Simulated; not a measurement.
# TaW2: the cost of one run

Method: DFT PBE, scalar-relativistic, plane waves, PAW.

1 further run of the same task is left out (set aside as unsound or not needed).

### Step 1. The structure to begin with

Symmetry: I4/mmm, No. 139, tetragonal system. Conventional cell: a = 3.215 Å, b = 3.215 Å, c = 9.704 Å, α = 90.00°, β = 90.00°, γ = 90.00°. Ta (site symmetry 4/mmm) has 10 W at 2.81 to 3.20 Å and 4 Ta at 3.22 Å as nearest neighbours. W (site symmetry 4mm) has 4 W at 2.75 Å and 4 Ta at 2.81 Å as nearest neighbours.

As a file:

```
CELL_PARAMETERS angstrom
-1.60751 1.60754 4.85221
1.60751 -1.60754 4.85221
1.60751 1.60754 -4.85221
ATOMIC_POSITIONS crystal
Ta 0.00000 0.00000 0.00000
W 0.67048 0.67048 0.00000
W 0.32952 0.32952 0.00000
```

It is the end of an earlier relaxation with the same method, from a generated guess; it needn't be the stable form of this composition. At a tolerance of 0.05 Å it has space group I4/mmm (No. 139); it has 16.72 Å³/atom, an uncorrected energy of -0.11 eV/atom over the elements.

### Step 2. Electronic structure at the relaxed geometry

Input file input.yaml:

```yaml
crystal:
  lattice:
    - [-1.6075145634, 1.6075383982, 4.852207506]
    - [1.6075145634, -1.6075383982, 4.852207506]
    - [1.6075145634, 1.6075383982, -4.852207506]
  atoms:
    - { symbol: Ta, position: [0.0, 0.0, 0.0] }
    - { symbol: W, position: [0.670478488, 0.670478488, 0.0] }
    - { symbol: W, position: [0.329521512, 0.329521512, 0.0] }
basis:
  ecutwfc: 420
kpoints:
  mp_grid: { grid: [20, 20, 20] }
  band_path:
    path:
      - [[0.0, 0.0, 0.0], [3.71e-06, -3.71e-06, 0.5], [0.25000371, 0.24999629, 0.25], [1.85e-06, 0.49999815, -1.85e-06], [0.0, 0.0, 0.0], [0.5, 0.5, -0.5], [0.27744124, 0.72255876, -0.27744124]]
      - [[-0.27743753, 0.27743753, 0.27743753], [0.0, 0.0, 0.0]]
      - [[3.71e-06, -3.71e-06, 0.5], [-0.05487546, 0.05487546, 0.49999959]]
      - [[0.5000033, 0.4999967, -0.05487917], [0.5, 0.5, -0.5]]
    npoints: 14
hamiltonian:
  xc: pbe
scf:
  occupations: { method: gaussian, width: 0.1 }
  n_extra_bands: 7
output:
  forces: true
  stress: true
  eigenvalues: true
  populations: true
  dos: { projected: true, de: 0.02, nscf_kmesh: { grid: [24, 24, 24] } }
  bader: true
  write_density: true
  write_potential: true
  elf: true
  volumetric_format: npy
```

The run is started by

```console
$ dft run input.yaml --threads 1 --pin off --max-ram 2560MiB --backend cpu --events-out ev --progress --plain --runs-dir out
```

Q: Estimate wall time and peak memory on 1 thread of Arm Neoverse V2, shared host.

About 3.8 min, with a peak of 1.9 GiB.
